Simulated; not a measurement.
# Al2MoN3: a trial structure relaxed

Where does this trial cell of Al2MoN3 go when cell and atoms are let free?

Program: an electronic-structure code. Level of theory: DFT PBE, scalar-relativistic, plane waves, PAW. These are calculated values, not measurements.

### Step 1. Starting point

Symmetry: P6/mmm, No. 191, hexagonal system. Conventional cell: a = 5.413 Å, b = 5.413 Å, c = 3.124 Å, α = 90.00°, β = 90.00°, γ = 120.00°. Al (site symmetry -6m2) is surrounded by 6 N at 2.21 Å. Mo (site symmetry 6/mmm) has 2 Mo at 3.12 Å and 12 N at 3.13 Å and 6 Al at 3.13 Å as nearest neighbours. N (site symmetry mmm) is surrounded by 4 Al at 2.21 Å and 4 Mo at 3.13 Å.

Structure file:

```xyz
6
Lattice="5.4132 0.0000 0.0000 -2.7066 4.6880 0.0000 0.0000 0.0000 3.1242" Properties=species:S:1:pos:R:3 pbc="T T T"
Al    0.0000    3.1253    1.5621
Al    2.7066    1.5627    1.5621
Mo    0.0000    0.0000    1.5621
N     1.3533    2.3440    0.0000
N     2.7066    0.0000    0.0000
N    -1.3533    2.3440    0.0000
```

A structure generator made this guess: species swapped into a database cell of LuB2Rh3 (P6/mmm, No. 191), with Mo on the Lu sites, Al on the B sites and N on the Rh sites. Lengths come from tabulated atomic sizes and are only a guess.

### Step 2. The guess as it stands, on a coarse mesh

input.yaml reads:

```yaml
crystal:
  lattice:
    - [5.41322729, 0.0, 0.0]
    - [-2.70661364, 4.68799235, 0.0]
    - [0.0, 0.0, 3.12423664]
  atoms:
    - { symbol: Al, position: [0.33333333, 0.66666667, 0.5] }
    - { symbol: Al, position: [0.66666667, 0.33333333, 0.5] }
    - { symbol: Mo, position: [0.0, 0.0, 0.5], spin: 1.0 }
    - { symbol: "N", position: [0.5, 0.5, 0.0] }
    - { symbol: "N", position: [0.5, 0.0, 0.0] }
    - { symbol: "N", position: [0.0, 0.5, 0.0] }
basis:
  ecutwfc: 420
kpoints:
  mp_grid: { grid: [6, 6, 6] }
hamiltonian:
  xc: pbe
scf:
  occupations: { method: gaussian, width: 0.1 }
  lower_state_search: "off"
output:
  forces: true
  stress: true
  eigenvalues: true
  populations: true
magnetization:
  spin_polarized: true
```

The run is started by

```console
> dft run input.yaml --threads 1 --pin off --max-ram 2560MiB --backend cpu --events-out ev --progress --plain --runs-dir out
```

The log of the run, cut to the lines that bear on the results:

```text
Warning: RAYON_NUM_THREADS=1 ignored (pool sized by the plan → 1); use --threads N
[...]
Pseudopotentials: kind: paw
Pseudopotential: Al, paw, valence charge 3, recommended cutoff 420 eV (normal), Al.paw
Pseudopotential: Mo, paw, valence charge 14, recommended cutoff 420 eV (normal), Mo.paw
Pseudopotential: N, paw, valence charge 5, recommended cutoff 420 eV (normal), N.paw
Functional definition: PBE
[...]
Crystal: 6 atoms, lattice volume = 79.284 Å³
Basis set: ecut = 420 eV, 1565 PW (Γ), exchange–correlation on 80×80×48 points (8 copies of the dense FFT grid, shifted against one another)
Bands: 24, of which v1, the nominal top of the filled ones, is band 18 counted from 1 (17 counted from 0)
Symmetry: 24 space group operations
[...]
  atom   3  Mo    -0.00000000     0.00000000     0.00000000
  atom   4  N      0.00000000    -0.00000000     0.00000000
  atom   5  N     -0.00000000     0.00000000     0.00000000
  atom   6  N      0.00000000     0.00000000     0.00000000
[...]
--- Stress (GPa, compression-positive) ---
      -11.024288      -0.000000       0.000000
        0.000000     -11.024288       0.000000
        0.000000       0.000000     -58.144283
  P = ⅓ Tr σ = -26.7310 GPa (-267.310 kbar)
--- Band table (eV; the first three rows and the last of 56) ---
[... band rows left out ...]
[...]
--- Löwdin populations: 6 sites ---
  site symbol       q [e]    m [muB]
     0     Al      2.1371     0.0825
     1     Al      2.1371     0.0825
     2     Mo     13.3571     3.1278
     3      N      5.7110    -0.3316
     4      N      5.7110    -0.3316
     5      N      5.7110    -0.3316
  spilling = 0.006732 (of n_electrons = 35.000000)
```

It took 9.5 s on 1 thread of Intel Xeon at 2.70GHz, shared host; peak memory 0.43 GiB.

Per atom:

```tsv
atom	moment in the atom's sphere (μB)	Löwdin electrons
Al1	0.01	2.14
Al2	0.01	2.14
Mo3	2.67	13.36
N4	-0.27	5.71
N5	-0.27	5.71
N6	-0.27	5.71
```

The Löwdin counts miss 0.24 of the 35 electrons, which the atomic orbitals do not span, so they are no charges.

The probe gives pressure -26.7 GPa, largest force 0.00 eV/Å, gap on this mesh none (metal). A guess like this is first relaxed loosely on the coarse mesh.

### Step 3. Coarse relaxation

Edit input.yaml of step 2 so:

```diff
@@ -28 +28,6 @@
   spin_polarized: true
+relax:
+  adjacent_minimum: "off"
+  f_tol: 0.04
+  max_steps: 70
+  cell: { stress_tol: 0.4 }
```

The run is started by

```console
> dft run input.yaml --threads 1 --pin off --max-ram 2560MiB --backend cpu --events-out ev --progress --plain --runs-dir out
```

The log of the run:

```text
Warning: RAYON_NUM_THREADS=1 ignored (pool sized by the plan → 1); use --threads N
Engine: dft, x86_64-unknown-linux-gnu
Pseudopotentials: kind: paw
Pseudopotential: Al, paw, valence charge 3, recommended cutoff 420 eV (normal), Al.paw
Pseudopotential: Mo, paw, valence charge 14, recommended cutoff 420 eV (normal), Mo.paw
Pseudopotential: N, paw, valence charge 5, recommended cutoff 420 eV (normal), N.paw
Functional definition: PBE
  parameter kappa = 0.804
  parameter beta = 0.06672455060314922
  exchange = pbe_x(kappa = kappa, mu = beta*pi^2/3)
  correlation = pbe_c(beta = beta)
Crystal: 6 atoms, lattice volume = 79.284 Å³
Basis set: ecut = 420 eV, 1565 PW (Γ), exchange–correlation on 80×80×48 points (8 copies of the dense FFT grid, shifted against one another)
Bands: 24, of which v1, the nominal top of the filled ones, is band 18 counted from 1 (17 counted from 0)
Symmetry: 24 space group operations
Space group: P6/mmm (ITA 191), of the structure as read, at distance tolerance 4.3e-5 Å
Magnetic group: BNS 191.233 (UNI 1463), of the structure as read, at distance tolerance 4.3e-5 Å
k-points: 28 of 216
Non-local potential: Al, projectors of the file, l = 0: 2, l = 1: 2, l = 2: 1
Non-local potential: Mo, projectors of the file, l = 0: 3, l = 1: 2, l = 2: 2, l = 3: 1
Non-local potential: N, projectors of the file, l = 0: 2, l = 1: 2, l = 2: 1
PAW form: soft (Blöchl's): semilocal exchange-correlation on the pseudo side does not see the compensation charge
PAW one-centre angular grid: Al, 110 points (default); XC on 64 Gauss nodes
PAW one-centre angular grid: Mo, 590 points (default); XC on 64 Gauss nodes
PAW one-centre angular grid: N, 110 points (default); XC on 64 Gauss nodes
Initial density: superposition of atomic densities (chi_scale 0.1, normalization cell, long waves kept (reshape's long-wave potential 0.07 eV rms))
Starting moments: Σ|m| = 1 μB on 1 of 6 sites
Initial wavefunctions: pseudopotential atomic-orbital guess
Functional: x = pbe(κ = 0.804, μ = 0.2195149727645171), c = pbe(β = 0.06672455060314922)
SCF iter   1: F=—  HF=-7181.395206 eV  |F-HF|=—  |Δ(HF+E_count)|=         —  Δρ=7.25e-2 (↑7.25e-2 ↓6.61e-2)  dr2=3.37e1  dr2_m=1.01e-1  M=1.144 μB ∫|m|=1.154 μB  β_m=0.30  ethr=3.10e-3  ⟨swp⟩=6.0  Hψ=5784  notcnv=0
preconditioner: auto → Kerker (q_TF=auto, 2.381 Å⁻¹)  [metal: Δε(μ)=0.014 eV  Ē_g=8.327 eV  σ=0.100 eV  W_gap=0.08  n_scr=14 (ndim 8)  ℏωp=21.7 eV  f_vac=0.000  D(μ)=6.26/eV (n_scr^D=68)]
spin=Collinear: Kerker preconditioning applied to the charge; magnetization (m = ρ↑ − ρ↓) channel mixes plain (no charge-response kernel on spin).
SCF iter   2: F=—  HF=-7177.500083 eV  |F-HF|=—  |Δ(HF+E_count)|=    3.90e0  Δρ=2.78e-2 (↑2.78e-2 ↓2.64e-2)  dr2=1.07e0  dr2_m=3.64e-2  M=1.086 μB ∫|m|=1.239 μB  β_m=1.00  ethr=3.10e-3  ⟨swp⟩=2.9  Hψ=3079  notcnv=0  defer=49
SCF iter   3: F=—  HF=-7177.417372 eV  |F-HF|=—  |Δ(HF+E_count)|=   8.27e-2  Δρ=2.02e-2 (↑2.02e-2 ↓1.81e-2)  dr2=6.11e-1  dr2_m=2.29e-2  M=1.318 μB ∫|m|=1.604 μB  β_m=1.00  ethr=3.07e-3  ⟨swp⟩=1.2  Hψ=1733  notcnv=0  defer=43
SCF iter   4: F=—  HF=-7177.289353 eV  |F-HF|=—  |Δ(HF+E_count)|=   1.28e-1  Δρ=1.18e-2 (↑1.18e-2 ↓8.73e-3)  dr2=1.54e-1  dr2_m=4.95e-2  M=1.773 μB ∫|m|=2.141 μB  β_m=1.00  ethr=1.75e-3  ⟨swp⟩=2.9  Hψ=2341  notcnv=0  defer=47
SCF iter   5: F=—  HF=-7177.372824 eV  |F-HF|=—  |Δ(HF+E_count)|=   8.35e-2  Δρ=1.64e-2 (↑3.91e-3 ↓1.64e-2)  dr2=5.41e-1  dr2_m=4.95e-2  M=2.014 μB ∫|m|=2.670 μB  β_m=1.00  ethr=4.39e-4  ⟨swp⟩=2.1  Hψ=2024  notcnv=0  defer=55
SCF iter   6: F=—  HF=-7177.414335 eV  |F-HF|=—  |Δ(HF+E_count)|=   4.15e-2  Δρ=1.17e-2 (↑1.17e-2 ↓5.77e-3)  dr2=1.58e-1  dr2_m=4.29e-2  M=2.313 μB ∫|m|=3.133 μB  β_m=1.00  ethr=4.39e-4  ⟨swp⟩=2.2  Hψ=2258  notcnv=0  defer=56
SCF iter   7: F=—  HF=-7177.449569 eV  |F-HF|=—  |Δ(HF+E_count)|=   3.52e-2  Δρ=6.87e-3 (↑6.87e-3 ↓3.00e-3)  dr2=4.23e-2  dr2_m=1.60e-2  M=2.380 μB ∫|m|=3.424 μB  β_m=1.00  ethr=4.39e-4  ⟨swp⟩=1.6  Hψ=1590  notcnv=0  defer=47
SCF iter   8: F=—  HF=-7177.475466 eV  |F-HF|=—  |Δ(HF+E_count)|=   2.59e-2  Δρ=4.35e-3 (↑2.05e-3 ↓4.35e-3)  dr2=1.09e-2  dr2_m=7.10e-3  M=2.362 μB ∫|m|=3.632 μB  β_m=0.30  ethr=1.21e-4  ⟨swp⟩=1.3  Hψ=1537  notcnv=0  defer=46
Mixer restart at iter 8: flushing history
spin-set hold released at iteration 8 (site moments contracting): the magnetisation degrees of freedom join the quasi-Newton model from the next iteration; the mixer history was flushed
SCF iter   9: F=—  HF=-7177.490976 eV  |F-HF|=—  |Δ(HF+E_count)|=   1.55e-2  Δρ=3.64e-3 (↑3.64e-3 ↓2.87e-3)  dr2=2.64e-3  dr2_m=7.41e-3  M=2.384 μB ∫|m|=3.705 μB  β_m=0.65  ethr=3.12e-5  ⟨swp⟩=1.7  Hψ=1568  notcnv=0  defer=46
SCF iter  10: F=—  HF=-7177.509689 eV  |F-HF|=—  |Δ(HF+E_count)|=   1.87e-2  Δρ=3.73e-3 (↑2.03e-3 ↓3.73e-3)  dr2=4.91e-3  dr2_m=5.94e-3  M=2.366 μB ∫|m|=3.829 μB  β_m=0.73  ethr=7.55e-6  ⟨swp⟩=2.0  Hψ=2019  notcnv=0  defer=46
SCF iter  11: F=—  HF=-7177.521720 eV  |F-HF|=—  |Δ(HF+E_count)|=   1.20e-2  Δρ=1.62e-3 (↑1.62e-3 ↓1.34e-3)  dr2=4.38e-4  dr2_m=1.52e-3  M=2.363 μB ∫|m|=4.053 μB  β_m=0.91  ethr=7.55e-6  ⟨swp⟩=2.0  Hψ=2162  notcnv=0  defer=46
SCF iter  12: F=—  HF=-7177.523888 eV  |F-HF|=—  |Δ(HF+E_count)|=   2.17e-3  Δρ=3.65e-4 (↑3.52e-4 ↓3.65e-4)  dr2=1.93e-4  dr2_m=6.67e-5  M=2.333 μB ∫|m|=4.167 μB  β_m=0.96  ethr=1.25e-6  ⟨swp⟩=2.2  Hψ=2305  notcnv=0  defer=46
SCF iter  13: F=—  HF=-7177.523909 eV  |F-HF|=—  |Δ(HF+E_count)|=   2.19e-5  Δρ=8.84e-5 (↑6.69e-5 ↓8.84e-5)  dr2=2.19e-5  dr2_m=2.16e-6  M=2.331 μB ∫|m|=4.171 μB  β_m=0.94  ethr=5.52e-7  ⟨swp⟩=1.7  Hψ=1739  notcnv=0  defer=51
SCF iter  14: F=—  HF=-7177.523926 eV  |F-HF|=—  |Δ(HF+E_count)|=   1.66e-5  Δρ=3.54e-5 (↑1.70e-5 ↓3.54e-5)  dr2=1.20e-6  dr2_m=3.57e-7  M=2.331 μB ∫|m|=4.174 μB  β_m=0.97  ethr=6.27e-8  ⟨swp⟩=2.2  Hψ=1769  notcnv=0  defer=50
iter 15 did not close the SCF: its close was put off for a magnetic moment that had not settled (scf_convergence_deferred on its scf_iter line)
SCF iter  15: F=-7177.523926 eV  HF=-7177.523926 eV  |F-HF|=1.28e-8  |Δ(HF+E_count)|=   2.19e-7  Δρ=8.06e-6 (↑6.35e-6 ↓8.06e-6)  dr2=2.81e-8  dr2_m=3.32e-8  M=2.331 μB ∫|m|=4.176 μB  β_m=0.98  ethr=2.86e-10  ⟨swp⟩=6.2  Hψ=5798  notcnv=0
iter 16 did not close the SCF: its close was put off until two iterations running show no level that it waits for move by more than its bar (scf_convergence_deferred on its scf_iter line)
SCF iter  16: F=-7177.523926 eV  HF=-7177.523926 eV  |F-HF|=4.62e-9  |Δ(HF+E_count)|=   5.03e-8  Δρ=2.45e-6 (↑2.45e-6 ↓1.41e-6)  dr2=6.54e-9  dr2_m=2.19e-9  M=2.331 μB ∫|m|=4.175 μB  β_m=0.99  ethr=8.03e-11  ⟨swp⟩=1.7  Hψ=3933  notcnv=0
SCF iter  17: F=-7177.523926 eV  HF=-7177.523926 eV  |F-HF|=9.09e-13  |Δ(HF+E_count)|=   2.05e-9  Δρ=3.56e-7 (↑3.28e-7 ↓3.56e-7)  dr2=9.54e-11  dr2_m=7.11e-11  M=2.331 μB ∫|m|=4.175 μB  ethr=1.87e-11  ⟨swp⟩=1.0  Hψ=3552  notcnv=0
SCF 1 converged in 17 iterations: F = -7177.523926 eV  dr2 = 9.54e-11
relax step   1: F+E_penalty+E_count = -7177.52392625 eV  Δ(F+E_penalty+E_count) = +0.000e0 eV  max|allowed force component| = 3.007e-17 eV/Å  Δτ_max = 0.0000 Å  P = -26.731 GPa  Ω = 79.284 Å³  (17 SCF iters, dr2 threshold 1.00e-7 eV, accepted)
[... from here on, the SCF cycles and remarks between the steps are left out ...]
relax step   2: F+E_penalty+E_count = -7178.88385940 eV  Δ(F+E_penalty+E_count) = -1.360e0 eV  max|allowed force component| = 9.252e-17 eV/Å  Δτ_max = 0.0000 Å  P = -23.408 GPa  Ω = 74.639 Å³  energy of the carried Pulay correction = +1.040e-2 eV  (9 SCF iters, dr2 threshold 6.00e-7 eV, accepted)
relax step   3: F+E_penalty+E_count = -7179.95694677 eV  Δ(F+E_penalty+E_count) = -1.073e0 eV  max|allowed force component| = 4.163e-17 eV/Å  Δτ_max = 0.0000 Å  P = -16.441 GPa  Ω = 69.266 Å³  energy of the carried Pulay correction = +2.331e-2 eV  (10 SCF iters, dr2 threshold 6.00e-7 eV, accepted)
relax step   4: F+E_penalty+E_count = -7180.55897568 eV  Δ(F+E_penalty+E_count) = -6.020e-1 eV  max|allowed force component| = 4.742e-17 eV/Å  Δτ_max = 0.0000 Å  P = -4.841 GPa  Ω = 63.382 Å³  energy of the carried Pulay correction = +3.863e-2 eV  (11 SCF iters, dr2 threshold 6.00e-7 eV, accepted)
relax step   5: F+E_penalty+E_count = -7180.58535452 eV  Δ(F+E_penalty+E_count) = -2.638e-2 eV  max|allowed force component| = 3.161e-17 eV/Å  Δτ_max = 0.0000 Å  P = +2.939 GPa  Ω = 60.561 Å³  energy of the carried Pulay correction = +4.651e-2 eV  (11 SCF iters, dr2 threshold 6.00e-7 eV, accepted)
relax step   6: F+E_penalty+E_count = -7180.59206012 eV  Δ(F+E_penalty+E_count) = -6.706e-3 eV  max|allowed force component| = 2.776e-17 eV/Å  Δτ_max = 0.0000 Å  P = -0.136 GPa  Ω = 61.688 Å³  energy of the carried Pulay correction = +4.330e-2 eV  (9 SCF iters, dr2 threshold 6.00e-7 eV, accepted)
relax step   7: F+E_penalty+E_count = -7180.59284320 eV  Δ(F+E_penalty+E_count) = -7.831e-4 eV  max|allowed force component| = 1.388e-17 eV/Å  Δτ_max = 0.0000 Å  P = +0.018 GPa  Ω = 61.591 Å³  energy of the carried Pulay correction = +4.358e-2 eV  (8 SCF iters, dr2 threshold 6.00e-7 eV, accepted)
relax step   8: F+E_penalty+E_count = -7180.57890575 eV  Δ(F+E_penalty+E_count) = +1.394e-2 eV  max|allowed force component| = 1.850e-17 eV/Å  Δτ_max = 0.0000 Å  P = -0.390 GPa  Ω = 61.591 Å³  stress off target by 4.29e-1 GPa  SCF on the basis re-selected at this cell (its energy is not comparable with the rows above)  (7 SCF iters)
relax step   9: F+E_penalty+E_count = -7180.57947469 eV  Δ(F+E_penalty+E_count) = -5.689e-4 eV  max|allowed force component| = 3.076e-17 eV/Å  Δτ_max = 0.0000 Å  P = +0.013 GPa  Ω = 61.455 Å³  energy of the carried Pulay correction = +4.087e-4 eV  (7 SCF iters, dr2 threshold 4.59e-7 eV, accepted)
relax step  10: F+E_penalty+E_count = -7180.57906111 eV  Δ(F+E_penalty+E_count) = +4.136e-4 eV  max|allowed force component| = 3.238e-17 eV/Å  Δτ_max = 0.0000 Å  P = +0.003 GPa  Ω = 61.455 Å³  stress off target by 4.93e-3 GPa  SCF on the basis re-selected at this cell (its energy is not comparable with the rows above)  (4 SCF iters)
basis re-selected at this cell: Δ(F+E_penalty+E_count) = +4.136e-4 eV, ΔP = -0.009 GPa vs the last step (what re-selecting the basis moved, of the pressure what is left beyond the Pulay correction that the steps carried, after the strain that the cell walked since its last selection, with what the two solves' SCF thresholds leave and, on support functions, any second-order correction that the steps lacked; it is no measure of the basis error at this ecutwfc). This SCF's stress stands 4.93e-3 GPa from its target on what of the cell is left free (relax.cell.stress_tol is 4.00e-1 GPa) and its largest allowed force component is 3.24e-17 eV/Å (relax.f_tol is 4.00e-2 eV/Å): within both
SCF converged after 4 iterations
Magnetization: 0.9599 μB (17.9799 up, 17.0201 down)
Absolute magnetization: 1.5189 μB (∫|ρ↑−ρ↓|, with the PAW one-centre terms)
Spin contamination: 0.1390 ħ² per cell (⟨S²⟩ above its minimum at these occupations)
Per-site moments (μB) at R_I (Å): [(0.00377400493834849, 0.8230241909455444), (0.0037740049383484446, 0.8230241909455442), (0.9198458088964022, 1.087685262853628), (-0.0777254409795143, 0.8230241909455444), (-0.07772544097951428, 0.8230241909455445), (-0.07772544097951424, 0.8230241909455442)]
Free energy (F): -7180.579061 eV
Harris-Foulkes:  -7180.579061 eV  (|F-HF|=9.91e-11)
Internal energy: -7180.564498 eV  (E = F + TS)
E sigma→0 (E₀):  -7180.571780 eV
Entropy (-TS):   -0.014563 eV (-2.427 meV/atom)
Fermi energy:    12.495896 eV
--- Per-component energies (eV) ---
  E_band       = -56.093176
  E_kinetic    = 886.918857
  E_local      = -1595.562338  (includes V_loc(G=0)·N_el)
  E_nonlocal   = 303.027578
  E_hartree    = 537.990456
  E_xc         = -444.657607
  E_vxc        = -517.987415  (∫ρ·V_xc dr)
  E_paw        = -4517.734645  (= ΣΔE_a)
  E_vpaw       = -208.470846  (= ΣTr[D̂ρ^β])
  E_aug_tail   = 0.000329  (compensation charges beyond the density's cutoff)
  E_ewald      = -2350.547129
  E_smearing   = -0.014563  (= −TS)
  E_closure    = 0.000000  (closes the sum)
  Σ components = -7180.579061   (vs F -7180.579061, Δ=0.00e0)
--- Forces (eV/Å), atoms counted from 1 ---
  atom   1  Al     0.00000000    -0.00000000    -0.00000000
  atom   2  Al    -0.00000000     0.00000000     0.00000000
  atom   3  Mo     0.00000000    -0.00000000     0.00000000
  atom   4  N      0.00000000     0.00000000     0.00000000
  atom   5  N      0.00000000     0.00000000     0.00000000
  atom   6  N     -0.00000000     0.00000000     0.00000000
  max |Σ_I F_I| component: 9.25e-18 eV/Å
--- Stress (GPa, compression-positive) ---
        0.002762       0.000000       0.000000
        0.000000       0.002762      -0.000000
        0.000000      -0.000000       0.004930
  P = ⅓ Tr σ = 0.0035 GPa (0.035 kbar)
--- Band table (eV; the first three rows and the last of 56) ---
  k-point 0 ↑: bands = ["-49.2952", "-23.4559", "-23.4559", "-22.6438", "-4.6264", "-1.6738", "-1.6738", "3.7201", "6.8466", "6.8466", "8.5157", "11.2136", "11.2870", "11.2870", "11.9747", "11.9747", "12.3712", "12.3712", "12.3916", "12.5274", "13.9104", "13.9104", "19.4968", "21.7467"]
  k-point 1 ↑: bands = ["-49.2554", "-23.4201", "-23.4201", "-22.9673", "-4.2171", "-1.3450", "-1.3450", "4.1059", "7.0344", "7.0344", "8.5463", "10.0600", "10.2623", "10.2623", "11.9315", "11.9315", "12.0971", "12.0971", "12.6013", "13.3695", "13.3695", "13.6307", "20.2739", "20.3039"]
  k-point 2 ↑: bands = ["-49.1748", "-23.5823", "-23.3475", "-23.3475", "-3.1715", "-0.5254", "-0.5254", "5.0333", "5.4180", "7.3122", "7.3122", "7.8431", "7.8431", "11.6112", "11.6112", "12.4088", "12.4088", "13.0608", "13.0937", "13.3497", "13.3497", "15.1784", "16.7461", "17.6525"]
  k-point 27 ↓: bands = ["-48.4482", "-23.4625", "-22.3807", "-22.3807", "-1.6397", "-1.6397", "-0.2084", "5.3094", "5.3094", "6.6674", "8.0360", "8.0360", "9.4953", "9.9753", "9.9753", "11.2706", "12.5496", "12.5496", "12.5545", "12.5545", "13.2140", "19.1764", "19.1764", "19.8894"]
--- Relaxed structure (8 steps of the walk, 8 accepted, 2 SCFs on fresh bases) ---
  F+E_penalty+E_count = -7180.57906111 eV   max|allowed force component| = 3.238e-17 eV/Å   (the final SCF, on the basis selected at the relaxed cell)
  cell:  # Å, volume = 61.4549 Å³
    - [5.187679482714743, -2.7664717738322547e-9, -1.0559190151089838e-26]
    - [-2.593839738961537, 4.49266222010552, 1.714779076215176e-17]
    - [5.631681939784176e-34, 1.1427867662788214e-17, 2.636812758433037]
  atoms:
    - { symbol: Al, position: [0.33333333333333326, 0.6666666666666665, 0.5] }
    - { symbol: Al, position: [0.6666666666666667, 0.3333333333333333, 0.5] }
    - { symbol: Mo, position: [9.62964972193618e-35, -1.925929944387236e-34, 0.5] }
    - { symbol: N, position: [0.5, 0.4999999999999999, 7.703719777548943e-34] }
    - { symbol: N, position: [0.49999999999999994, 5.093106335005873e-45, 7.063468570116612e-35] }
    - { symbol: N, position: [-4.135521925105152e-36, 0.49999999999999994, 0.0] }
--- Löwdin populations: 6 sites ---
  site symbol       q [e]    m [muB]
     0     Al      1.9962     0.0246
     1     Al      1.9962     0.0246
     2     Mo     13.3362     1.2028
     3      N      5.8044    -0.1010
     4      N      5.8044    -0.1010
     5      N      5.8044    -0.1010
  spilling = 0.007376 (of n_electrons = 35.000000)
```

It took 76 s on 1 thread of Intel Xeon at 2.70GHz, shared host; peak memory 0.45 GiB.

Relaxation path:

| step | E - E(step 1) (eV/cell) | largest force component (eV/Å) | pressure (GPa) | volume (Å³) |
| --- | --- | --- | --- | --- |
| 1 | 0.0000 | 0.0000 | -26.73 | 79.28 |
| 2 | -1.3599 | 0.0000 | -23.41 | 74.64 |
| 3 | -2.4330 | 0.0000 | -16.44 | 69.27 |
| 4 | -3.0351 | 0.0000 | -4.84 | 63.38 |
| 5 | -3.0614 | 0.0000 | 2.94 | 60.56 |
| 6 | -3.0681 | 0.0000 | -0.14 | 61.69 |
| 7 | -3.0689 | 0.0000 | 0.02 | 61.59 |
| 8 | -3.0550 | 0.0000 | -0.39 | 61.59 |
| 9 | -3.0555 | 0.0000 | 0.01 | 61.45 |
| 10 | -3.0551 | 0.0000 | 0.00 | 61.45 |

Step 1 is the start. Steps 8, 10 each repeat the geometry before them on a plane-wave basis chosen anew, so the energy can jump there without any move.

|  | before | after | change |
| --- | --- | --- | --- |
| a (Å) | 5.413 | 5.188 | -4.2 % |
| b (Å) | 5.413 | 5.188 | -4.2 % |
| c (Å) | 3.124 | 2.637 | -15.6 % |
| volume (Å³/atom) | 13.21 | 10.24 | -22.5 % |
| shortest distance (Å) | 2.210 | 1.995 | -9.7 % |
| space group (0.01 Å) | P6/mmm | P6/mmm | same |

The run keeps the 24 symmetry operations of the start, so it could not have lowered the symmetry.

By site:

```tsv
atom	moment in the atom's sphere (μB)	Löwdin electrons
Al1	0.00	2.00
Al2	0.00	2.00
Mo3	0.92	13.34
N4	-0.08	5.80
N5	-0.08	5.80
N6	-0.08	5.80
```

The Löwdin counts miss 0.26 of the 35 electrons, which the atomic orbitals do not span, so they are no charges.

(Part 1 of 2 ends here.)
